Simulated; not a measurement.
# In2Ge: a trial structure relaxed, part 2 of 2

Where does In2Ge go from the start given, 2H molybdenite type (P6_3/mmc, No. 194)?

DFT PBE, scalar-relativistic, plane waves, PAW. Earlier steps stand in the parts before.

## 4. Relaxing cell and atoms (candidate A)

input.yaml reads:

```yaml
crystal:
  lattice:
    - [3.505166779, 0.0, 0.0]
    - [-1.7525833895, 3.0355634751, 0.0]
    - [0.0, 0.0, 14.2994113699]
  atoms:
    - { symbol: In, position: [0.3333333333, 0.6666666667, 0.5931376321] }
    - { symbol: In, position: [0.6666666667, 0.3333333333, 0.0931376321] }
    - { symbol: In, position: [0.3333333333, 0.6666666667, 0.9068623679] }
    - { symbol: In, position: [0.6666666667, 0.3333333333, 0.4068623679] }
    - { symbol: Ge, position: [0.3333333333, 0.6666666667, 0.25] }
    - { symbol: Ge, position: [0.6666666667, 0.3333333333, 0.75] }
basis:
  ecutwfc: 420
kpoints:
  mp_grid: { grid: [12, 12, 4] }
hamiltonian:
  xc: pbe
scf:
  occupations: { method: gaussian, width: 0.1 }
output:
  forces: true
  stress: true
  eigenvalues: true
relax:
  adjacent_minimum: "off"
  f_tol: 0.01
  max_steps: 80
  cell: { stress_tol: 0.05 }
```

On the command line:

```console
> dft run input.yaml --threads 1 --pin off --max-ram 2560MiB --backend cpu --events-out ev --progress --plain --runs-dir out
```

Standard output:

```text
Warning: RAYON_NUM_THREADS=1 ignored (pool sized by the plan → 1); use --threads N
Engine: dft, aarch64-unknown-linux-gnu
Pseudopotentials: kind: paw
Pseudopotential: In, paw, valence charge 13, recommended cutoff 420 eV (normal), In.paw
Pseudopotential: Ge, paw, valence charge 14, recommended cutoff 420 eV (normal), Ge.paw
Functional definition: PBE
  parameter kappa = 0.804
  parameter beta = 0.06672455060314922
  exchange = pbe_x(kappa = kappa, mu = beta*pi^2/3)
  correlation = pbe_c(beta = beta)
Crystal: 6 atoms, lattice volume = 152.148 Å³
Basis set: ecut = 420 eV, 2969 PW (Γ), exchange–correlation on 48×48×192 points (8 copies of the dense FFT grid, shifted against one another)
Bands: 48, of which v1, the nominal top of the filled ones, is band 40 counted from 1 (39 counted from 0)
Symmetry: 24 space group operations
Space group: P63/mmc (ITA 194), of the structure as read, at distance tolerance 5.3e-5 Å
k-points: 57 of 576
Non-local potential: In, projectors of the file, l = 0: 2, l = 1: 2, l = 2: 2, l = 3: 2
Non-local potential: Ge, projectors of the file, l = 0: 2, l = 1: 2, l = 2: 3, l = 3: 1
PAW form: soft (Blöchl's): semilocal exchange-correlation on the pseudo side does not see the compensation charge
PAW one-centre angular grid: In, 590 points (default); XC on 64 Gauss nodes
PAW one-centre angular grid: Ge, 590 points (default); XC on 64 Gauss nodes
Initial density: superposition of atomic densities (neutral atoms: chi_scale 0, normalization atom), corrected by the library's trained network
Initial wavefunctions: pseudopotential atomic-orbital guess
Functional: x = pbe(κ = 0.804, μ = 0.2195149727645171), c = pbe(β = 0.06672455060314922)
SCF iter   1: F=—  HF=-30980.367305 eV  |F-HF|=—  |Δ(HF+E_count)|=         —  Δρ=1.36e-3  dr2=6.86e-3  ethr=1.77e-3  ⟨swp⟩=7.5  Hψ=10494  notcnv=0
preconditioner: auto → Kerker (q_TF=auto, 2.451 Å⁻¹)  [metal: Δε(μ)=0.030 eV  Ē_g=17.059 eV  σ=0.100 eV  W_gap=0.17  n_scr=40 (ndim 8)  ℏωp=26.9 eV  f_vac=0.000  D(μ)=2.48/eV (n_scr^D=6)]
SCF iter   2: F=—  HF=-30980.362243 eV  |F-HF|=—  |Δ(HF+E_count)|=   5.06e-3  Δρ=8.98e-4  dr2=4.46e-3  ethr=8.57e-6  ⟨swp⟩=2.0  Hψ=5169  notcnv=0
SCF iter   3: F=—  HF=-30980.361940 eV  |F-HF|=—  |Δ(HF+E_count)|=   3.03e-4  Δρ=4.83e-4  dr2=1.30e-3  ethr=5.57e-6  ⟨swp⟩=2.0  Hψ=4202  notcnv=0
SCF iter   4: F=—  HF=-30980.361772 eV  |F-HF|=—  |Δ(HF+E_count)|=   1.68e-4  Δρ=3.48e-4  dr2=1.26e-4  ethr=1.63e-6  ⟨swp⟩=2.2  Hψ=3389  notcnv=0
SCF iter   5: F=—  HF=-30980.361727 eV  |F-HF|=—  |Δ(HF+E_count)|=   4.45e-5  Δρ=1.65e-4  dr2=2.66e-5  ethr=1.57e-7  ⟨swp⟩=2.1  Hψ=3956  notcnv=0
SCF iter   6: F=—  HF=-30980.361677 eV  |F-HF|=—  |Δ(HF+E_count)|=   5.07e-5  Δρ=3.22e-5  dr2=1.92e-6  ethr=3.33e-8  ⟨swp⟩=2.0  Hψ=4872  notcnv=0
SCF iter   7: F=—  HF=-30980.361676 eV  |F-HF|=—  |Δ(HF+E_count)|=   4.17e-7  Δρ=2.10e-5  dr2=5.36e-7  ethr=2.40e-9  ⟨swp⟩=2.0  Hψ=4872  notcnv=0
SCF iter   8: F=-30980.361676 eV  HF=-30980.361676 eV  |F-HF|=5.29e-8  |Δ(HF+E_count)|=   2.21e-7  Δρ=5.73e-6  dr2=4.68e-8  ethr=1.25e-10  ⟨swp⟩=7.3  Hψ=11946  notcnv=0
SCF 1 converged in 8 iterations: F = -30980.361676 eV  dr2 = 4.68e-8
relax step   1: F+E_penalty+E_count = -30980.36167597 eV  Δ(F+E_penalty+E_count) = +0.000e0 eV  max|allowed force component| = 5.045e-2 eV/Å  Δτ_max = 0.0000 Å  P = +0.200 GPa  Ω = 152.148 Å³  (8 SCF iters, dr2 threshold 1.00e-7 eV, accepted)
Crystal: 6 atoms, lattice volume = 152.610 Å³
Basis set: ecut = 420 eV, 2971 PW (Γ), exchange–correlation on 48×48×192 points (8 copies of the dense FFT grid, shifted against one another)
Initial density: handed on by an earlier stage of this run
Initial wavefunctions: those handed on with the density
iter 1 solved again at ethr=1.51e-6 eV; its pass at ethr=3.10e-3 eV (dr2=1.21e-3 eV) is discarded
SCF iter   1: F=—  HF=-30980.365601 eV  |F-HF|=—  |Δ(HF+E_count)|=         —  Δρ=5.13e-4  dr2=1.19e-3  ethr=1.51e-6  ⟨swp⟩=2.2  Hψ=13533  notcnv=0
preconditioner: auto → Kerker (q_TF=auto, 2.450 Å⁻¹)  [metal: Δε(μ)=0.011 eV  Ē_g=17.052 eV  σ=0.100 eV  W_gap=0.06  n_scr=40 (ndim 8)  ℏωp=26.9 eV  f_vac=0.000  D(μ)=2.68/eV (n_scr^D=8)]
SCF iter   2: F=—  HF=-30980.365480 eV  |F-HF|=—  |Δ(HF+E_count)|=   1.21e-4  Δρ=2.94e-4  dr2=4.71e-4  ethr=1.49e-6  ⟨swp⟩=1.0  Hψ=2736  notcnv=0
SCF iter   3: F=—  HF=-30980.365367 eV  |F-HF|=—  |Δ(HF+E_count)|=   1.13e-4  Δρ=6.21e-5  dr2=1.19e-5  ethr=5.89e-7  ⟨swp⟩=2.0  Hψ=3012  notcnv=0
SCF iter   4: F=—  HF=-30980.365366 eV  |F-HF|=—  |Δ(HF+E_count)|=   7.04e-7  Δρ=2.59e-5  dr2=1.21e-6  ethr=1.48e-8  ⟨swp⟩=2.0  Hψ=5017  notcnv=0
SCF iter   5: F=-30980.365366 eV  HF=-30980.365366 eV  |F-HF|=7.45e-8  |Δ(HF+E_count)|=   6.17e-7  Δρ=1.18e-5  dr2=3.41e-7  ethr=7.50e-10  ⟨swp⟩=6.0  Hψ=10076  notcnv=0
SCF 2 converged in 5 iterations: F = -30980.365366 eV  dr2 = 3.41e-7
relax step   2: F+E_penalty+E_count = -30980.36536561 eV  Δ(F+E_penalty+E_count) = -3.690e-3 eV  max|allowed force component| = 3.769e-3 eV/Å  Δτ_max = 0.0097 Å  P = -0.062 GPa  Ω = 152.610 Å³  energy of the carried Pulay correction = -1.124e-4 eV  (5 SCF iters, dr2 threshold 6.00e-7 eV, accepted)
Crystal: 6 atoms, lattice volume = 152.311 Å³
Basis set: ecut = 420 eV, 2959 PW (Γ), exchange–correlation on 48×48×192 points (8 copies of the dense FFT grid, shifted against one another)
iter 1 solved again at ethr=2.00e-6 eV; its pass at ethr=3.10e-3 eV (dr2=1.60e-3 eV) is discarded
SCF iter   1: F=—  HF=-30980.368431 eV  |F-HF|=—  |Δ(HF+E_count)|=         —  Δρ=4.72e-4  dr2=1.54e-3  ethr=2.00e-6  ⟨swp⟩=2.6  Hψ=14208  notcnv=0
preconditioner: auto → Kerker (q_TF=auto, 2.451 Å⁻¹)  [metal: Δε(μ)=0.019 eV  Ē_g=17.065 eV  σ=0.100 eV  W_gap=0.11  n_scr=40 (ndim 8)  ℏωp=26.9 eV  f_vac=0.000  D(μ)=2.29/eV (n_scr^D=6)]
SCF iter   2: F=—  HF=-30980.368278 eV  |F-HF|=—  |Δ(HF+E_count)|=   1.53e-4  Δρ=3.08e-4  dr2=6.34e-4  ethr=1.93e-6  ⟨swp⟩=1.0  Hψ=2736  notcnv=0
SCF iter   3: F=—  HF=-30980.368182 eV  |F-HF|=—  |Δ(HF+E_count)|=   9.62e-5  Δρ=8.78e-5  dr2=1.28e-5  ethr=7.92e-7  ⟨swp⟩=2.0  Hψ=3006  notcnv=0
SCF iter   4: F=—  HF=-30980.368148 eV  |F-HF|=—  |Δ(HF+E_count)|=   3.32e-5  Δρ=3.66e-5  dr2=2.91e-6  ethr=1.60e-8  ⟨swp⟩=2.0  Hψ=5013  notcnv=0
SCF iter   5: F=—  HF=-30980.368148 eV  |F-HF|=—  |Δ(HF+E_count)|=   2.39e-7  Δρ=1.26e-5  dr2=4.21e-7  ethr=3.64e-9  ⟨swp⟩=2.0  Hψ=4976  notcnv=0
SCF iter   6: F=-30980.368148 eV  HF=-30980.368148 eV  |F-HF|=3.50e-9  |Δ(HF+E_count)|=   2.70e-8  Δρ=3.00e-6  dr2=2.19e-8  ethr=1.38e-10  ⟨swp⟩=5.0  Hψ=9054  notcnv=0
SCF 3 converged in 6 iterations: F = -30980.368148 eV  dr2 = 2.19e-8
relax step   3: F+E_penalty+E_count = -30980.36814810 eV  Δ(F+E_penalty+E_count) = -2.782e-3 eV  max|allowed force component| = 9.233e-3 eV/Å  Δτ_max = 0.0017 Å  P = -0.113 GPa  Ω = 152.311 Å³  energy of the carried Pulay correction = -3.961e-5 eV  (6 SCF iters, dr2 threshold 1.10e-7 eV, accepted)
Crystal: 6 atoms, lattice volume = 151.568 Å³
Basis set: ecut = 420 eV, 2923 PW (Γ), exchange–correlation on 48×48×192 points (8 copies of the dense FFT grid, shifted against one another)
iter 1 solved again at ethr=7.26e-7 eV; its pass at ethr=3.10e-3 eV (dr2=5.81e-4 eV) is discarded
SCF iter   1: F=—  HF=-30980.368660 eV  |F-HF|=—  |Δ(HF+E_count)|=         —  Δρ=2.42e-4  dr2=5.18e-4  ethr=7.26e-7  ⟨swp⟩=2.3  Hψ=12319  notcnv=0
preconditioner: auto → Kerker (q_TF=auto, 2.453 Å⁻¹)  [metal: Δε(μ)=0.021 eV  Ē_g=17.081 eV  σ=0.100 eV  W_gap=0.12  n_scr=40 (ndim 8)  ℏωp=27.0 eV  f_vac=0.000  D(μ)=2.21/eV (n_scr^D=6)]
SCF iter   2: F=—  HF=-30980.368609 eV  |F-HF|=—  |Δ(HF+E_count)|=   5.16e-5  Δρ=1.49e-4  dr2=2.00e-4  ethr=6.48e-7  ⟨swp⟩=1.0  Hψ=2738  notcnv=0
SCF iter   3: F=—  HF=-30980.368581 eV  |F-HF|=—  |Δ(HF+E_count)|=   2.75e-5  Δρ=7.55e-5  dr2=1.66e-5  ethr=2.49e-7  ⟨swp⟩=2.0  Hψ=4893  notcnv=0
SCF iter   4: F=—  HF=-30980.368544 eV  |F-HF|=—  |Δ(HF+E_count)|=   3.77e-5  Δρ=2.74e-5  dr2=1.62e-6  ethr=2.07e-8  ⟨swp⟩=2.0  Hψ=5006  notcnv=0
SCF iter   5: F=—  HF=-30980.368544 eV  |F-HF|=—  |Δ(HF+E_count)|=   1.00e-7  Δρ=9.79e-6  dr2=1.91e-7  ethr=2.03e-9  ⟨swp⟩=2.0  Hψ=5011  notcnv=0
SCF iter   6: F=-30980.368543 eV  HF=-30980.368543 eV  |F-HF|=7.01e-9  |Δ(HF+E_count)|=   5.74e-8  Δρ=2.47e-6  dr2=1.22e-8  ethr=6.39e-11  ⟨swp⟩=5.4  Hψ=9273  notcnv=0
SCF 4 converged in 6 iterations: F = -30980.368543 eV  dr2 = 1.22e-8
relax step   4: F+E_penalty+E_count = -30980.36854349 eV  Δ(F+E_penalty+E_count) = -3.954e-4 eV  max|allowed force component| = 9.279e-3 eV/Å  Δτ_max = 0.0018 Å  P = +0.030 GPa  Ω = 151.568 Å³  energy of the carried Pulay correction = +1.417e-4 eV  (6 SCF iters, dr2 threshold 5.11e-8 eV, accepted)
Basis set: ecut = 420 eV, 2923 PW (Γ), exchange–correlation on 48×48×200 points (8 copies of the dense FFT grid, shifted against one another)
Initial wavefunctions: pseudopotential atomic-orbital guess (no wavefunctions were taken with the density)
iter 1 solved again at ethr=4.90e-7 eV; its pass at ethr=3.10e-3 eV (dr2=3.92e-4 eV) is discarded
SCF iter   1: F=—  HF=-30980.367247 eV  |F-HF|=—  |Δ(HF+E_count)|=         —  Δρ=3.42e-4  dr2=3.87e-6  ethr=4.90e-7  ⟨swp⟩=2.7  Hψ=16069  notcnv=0
preconditioner: auto → Kerker (q_TF=auto, 2.453 Å⁻¹)  [metal: Δε(μ)=0.023 eV  Ē_g=17.084 eV  σ=0.100 eV  W_gap=0.13  n_scr=40 (ndim 8)  ℏωp=27.0 eV  f_vac=0.000  D(μ)=2.18/eV (n_scr^D=6)]
SCF iter   2: F=—  HF=-30980.368118 eV  |F-HF|=—  |Δ(HF+E_count)|=   8.71e-4  Δρ=1.74e-4  dr2=1.00e-6  ethr=4.83e-9  ⟨swp⟩=2.6  Hψ=4432  notcnv=0
SCF iter   3: F=—  HF=-30980.368415 eV  |F-HF|=—  |Δ(HF+E_count)|=   2.97e-4  Δρ=4.36e-6  dr2=1.35e-8  ethr=1.25e-9  ⟨swp⟩=1.0  Hψ=2781  notcnv=0
SCF iter   4: F=—  HF=-30980.368415 eV  |F-HF|=—  |Δ(HF+E_count)|=   4.77e-8  Δρ=1.28e-6  dr2=3.03e-9  ethr=1.69e-11  ⟨swp⟩=2.0  Hψ=5009  notcnv=0
SCF iter   5: F=—  HF=-30980.368415 eV  |F-HF|=—  |Δ(HF+E_count)|=  4.87e-10  Δρ=5.54e-7  dr2=6.68e-10  ethr=3.78e-12  ⟨swp⟩=2.0  Hψ=4990  notcnv=0
SCF iter   6: F=—  HF=-30980.368415 eV  |F-HF|=—  |Δ(HF+E_count)|=  2.18e-11  Δρ=4.00e-7  dr2=3.01e-10  ethr=1.00e-12  ⟨swp⟩=2.0  Hψ=3306  notcnv=0
SCF iter   7: F=-30980.368415 eV  HF=-30980.368415 eV  |F-HF|=7.28e-12  |Δ(HF+E_count)|=  5.82e-11  Δρ=6.66e-8  dr2=5.28e-12  ethr=1.00e-12  ⟨swp⟩=3.4  Hψ=9839  notcnv=0
SCF 5 converged in 7 iterations: F = -30980.368415 eV  dr2 = 5.28e-12
relax step   5: F+E_penalty+E_count = -30980.36841496 eV  Δ(F+E_penalty+E_count) = +1.285e-4 eV  max|allowed force component| = 9.282e-3 eV/Å  Δτ_max = 0.0000 Å  P = +0.030 GPa  Ω = 151.568 Å³  stress off target by 4.66e-2 GPa  SCF on the basis re-selected at this cell (its energy is not comparable with the rows above)  (7 SCF iters)
basis re-selected at this cell: Δ(F+E_penalty+E_count) = +1.285e-4 eV, ΔP = -0.000 GPa vs the last step (what re-selecting the basis moved, of the pressure what is left beyond the Pulay correction that the steps carried, after the strain that the cell walked since its last selection, with what the two solves' SCF thresholds leave and, on support functions, any second-order correction that the steps lacked; it is no measure of the basis error at this ecutwfc). The dense FFT grid was sized anew with the basis: this SCF ran on 24×24×100 points, the steps before it on 24×24×96, so part of this shift can come from that change (see relax.cell in the input reference). This SCF's stress stands 4.66e-2 GPa from its target on what of the cell is left free (relax.cell.stress_tol is 5.00e-2 GPa) and its largest allowed force component is 9.28e-3 eV/Å (relax.f_tol is 1.00e-2 eV/Å): within both
SCF converged after 7 iterations
Free energy (F): -30980.368415 eV
Harris-Foulkes:  -30980.368415 eV  (|F-HF|=7.28e-12)
Internal energy: -30980.357504 eV  (E = F + TS)
E sigma→0 (E₀):  -30980.362960 eV
Entropy (-TS):   -0.010910 eV (-1.818 meV/atom)
Fermi energy:    9.565645 eV
--- Per-component energies (eV) ---
  E_band       = -391.328834
  E_kinetic    = 1182.438628
  E_local      = -9100.225465  (includes V_loc(G=0)·N_el)
  E_nonlocal   = 2293.673339
  E_hartree    = 3782.836533
  E_xc         = -1013.505734
  E_vxc        = -526.576361  (∫ρ·V_xc dr)
  E_paw        = -20639.921434  (= ΣΔE_a)
  E_vpaw       = -1806.312721  (= ΣTr[D̂ρ^β])
  E_aug_tail   = 0.000755  (compensation charges beyond the density's cutoff)
  E_ewald      = -7485.654126
  E_smearing   = -0.010910  (= −TS)
  E_closure    = 0.000000  (closes the sum)
  Σ components = -30980.368415   (vs F -30980.368415, Δ=0.00e0)
--- Forces (eV/Å), atoms counted from 1 ---
  atom   1  In    -0.00000000    -0.00000000     0.00928205
  atom   2  In     0.00000000     0.00000000     0.00928205
  atom   3  In    -0.00000000    -0.00000000    -0.00928205
  atom   4  In     0.00000000     0.00000000    -0.00928205
  atom   5  Ge    -0.00000000    -0.00000000    -0.00000000
  atom   6  Ge    -0.00000000     0.00000000     0.00000000
  max |Σ_I F_I| component: 1.85e-17 eV/Å
--- Stress (GPa, compression-positive) ---
        0.046637       0.000000       0.000000
       -0.000000       0.046637      -0.000000
        0.000000      -0.000000      -0.003579
  P = ⅓ Tr σ = 0.0299 GPa (0.299 kbar)
--- Band table (eV; the first three rows and the last of 57) ---
  k-point 0: bands = ["-15.0910", "-15.0910", "-15.0910", "-15.0910", "-15.0715", "-15.0715", "-15.0677", "-15.0677", "-15.0677", "-15.0677", "-5.0171", "-5.0003", "-4.9809", "-4.9809", "-4.9788", "-4.9788", "-4.9784", "-4.9713", "-4.9713", "-4.9706", "-4.9706", "-4.9574", "-4.8638", "-4.8638", "-4.8599", "-4.8599", "-4.7676", "-4.7676", "-4.7651", "-4.7651", "-1.1076", "-0.9214", "0.9291", "2.4756", "2.6591", "6.0028", "6.5116", "11.1043", "11.6099", "13.5974", "13.5974", "13.6372", "13.6372", "16.9208", "16.9564", "17.2273", "17.2273", "17.2517"]
  k-point 1: bands = ["-15.0910", "-15.0910", "-15.0910", "-15.0910", "-15.0715", "-15.0715", "-15.0677", "-15.0677", "-15.0677", "-15.0677", "-5.0154", "-5.0043", "-4.9806", "-4.9806", "-4.9791", "-4.9791", "-4.9738", "-4.9712", "-4.9712", "-4.9707", "-4.9707", "-4.9597", "-4.8633", "-4.8633", "-4.8605", "-4.8605", "-4.7672", "-4.7672", "-4.7654", "-4.7654", "-1.0847", "-0.9541", "1.0538", "1.9109", "3.3394", "5.1634", "7.4385", "9.9554", "12.8141", "13.6031", "13.6031", "13.6312", "13.6312", "15.7036", "17.2288", "17.2288", "17.2453", "17.2453"]
  k-point 2: bands = ["-15.0910", "-15.0910", "-15.0910", "-15.0910", "-15.0715", "-15.0715", "-15.0677", "-15.0677", "-15.0677", "-15.0677", "-5.0107", "-5.0107", "-4.9799", "-4.9799", "-4.9799", "-4.9799", "-4.9709", "-4.9709", "-4.9709", "-4.9709", "-4.9659", "-4.9659", "-4.8619", "-4.8619", "-4.8619", "-4.8619", "-4.7663", "-4.7663", "-4.7663", "-4.7663", "-1.0241", "-1.0241", "1.3984", "1.3984", "4.2059", "4.2059", "8.6577", "8.6577", "13.6170", "13.6170", "13.6170", "13.6170", "14.2679", "14.2679", "17.2347", "17.2347", "17.2347", "17.2347"]
  k-point 56: bands = ["-15.0805", "-15.0805", "-15.0793", "-15.0793", "-15.0757", "-15.0757", "-15.0753", "-15.0753", "-15.0584", "-15.0584", "-5.0212", "-5.0212", "-4.9867", "-4.9867", "-4.9789", "-4.9789", "-4.9118", "-4.9118", "-4.9038", "-4.9038", "-4.8891", "-4.8891", "-4.8517", "-4.8517", "-4.8164", "-4.8164", "-4.7731", "-4.7731", "-4.7633", "-4.7633", "2.5492", "2.5492", "5.3181", "5.3181", "6.5763", "6.5763", "6.9780", "6.9780", "7.3490", "7.3490", "8.9722", "8.9722", "9.4917", "9.4917", "10.1089", "10.1089", "11.6346", "11.6346"]
--- Relaxed structure (4 steps of the walk, 4 accepted, 1 SCFs on fresh bases) ---
  F+E_penalty+E_count = -30980.36841496 eV   max|allowed force component| = 9.282e-3 eV/Å   (the final SCF, on the basis selected at the relaxed cell)
  cell:  # Å, volume = 151.5677 Å³
    - [3.4658859994913307, 0.0, 0.0]
    - [-1.7329429997456653, 3.001545322180312, 0.0]
    - [0.0, 0.0, 14.569595799550424]
  atoms:
    - { symbol: In, position: [0.3333333333333333, 0.6666666666666666, 0.5922112686207321] }
    - { symbol: In, position: [0.6666666666666665, 0.3333333333333333, 0.09221126862073203] }
    - { symbol: In, position: [0.3333333333333333, 0.6666666666666666, 0.9077887313792681] }
    - { symbol: In, position: [0.6666666666666665, 0.3333333333333333, 0.40778873137926797] }
    - { symbol: Ge, position: [0.3333333333333333, 0.6666666666666666, 0.25] }
    - { symbol: Ge, position: [0.6666666666666665, 0.3333333333333333, 0.7500000000000001] }
```

Run time: 2.2 min. Hardware: 1 thread of Arm Neoverse V1, shared host; peak memory 0.59 GiB.

The steps of the relaxation:

```
step  E - E(step 1) (eV/cell)  largest force component (eV/Å)  pressure (GPa)  volume (Å³)
   1                   0.0000                          0.0504            0.20       152.15
   2                  -0.0037                          0.0038           -0.06       152.61
   3                  -0.0065                          0.0092           -0.11       152.31
   4                  -0.0069                          0.0093            0.03       151.57
   5                  -0.0067                          0.0093            0.03       151.57
```

Step 1 is the start. Step 5 repeats the geometry before it on a plane-wave basis chosen anew for that cell, so its energy need not be comparable with the rows above.

|  | before | after | change |
| --- | --- | --- | --- |
| a (Å) | 3.505 | 3.466 | -1.1 % |
| b (Å) | 3.505 | 3.466 | -1.1 % |
| c (Å) | 14.299 | 14.570 | +1.9 % |
| volume (Å³/atom) | 25.36 | 25.26 | -0.4 % |
| shortest distance (Å) | 3.021 | 3.048 | +0.9 % |
| space group (0.01 Å) | P6_3/mmc | P6_3/mmc | same |

The run keeps the 24 symmetry operations of the start, so it could not have lowered the symmetry.

## 5. Results

The summary covers parts 1 to 2.

Formation energies count from the elements, computed with the same settings in runs not shown here.

Rows marked E are candidates relaxed earlier by the same steps.

| candidate | start | space group at the end | atoms | volume (Å³/atom) | energy above the lowest (meV/atom) | gap on the mesh (eV) | formation energy (eV/atom) |
| --- | --- | --- | --- | --- | --- | --- | --- |
| E1 | CaC2 type (I4/mmm, No. 139) | I4/mmm | 3 | 24.57 | 0.0 | 0.00 | +0.150 |
| A | 2H molybdenite type (P6_3/mmc, No. 194) | P6_3/mmc | 6 | 25.26 | 12.9 | 0.00 | +0.163 |

**Reading.** E1 (I4/mmm) is lowest, 13 meV/atom under A. The ranking holds among these candidates alone. The lowest formation energy here, +0.15 eV/atom, is positive, so the elements lie lower than the structures tried; another structure of the compound can lie lower.
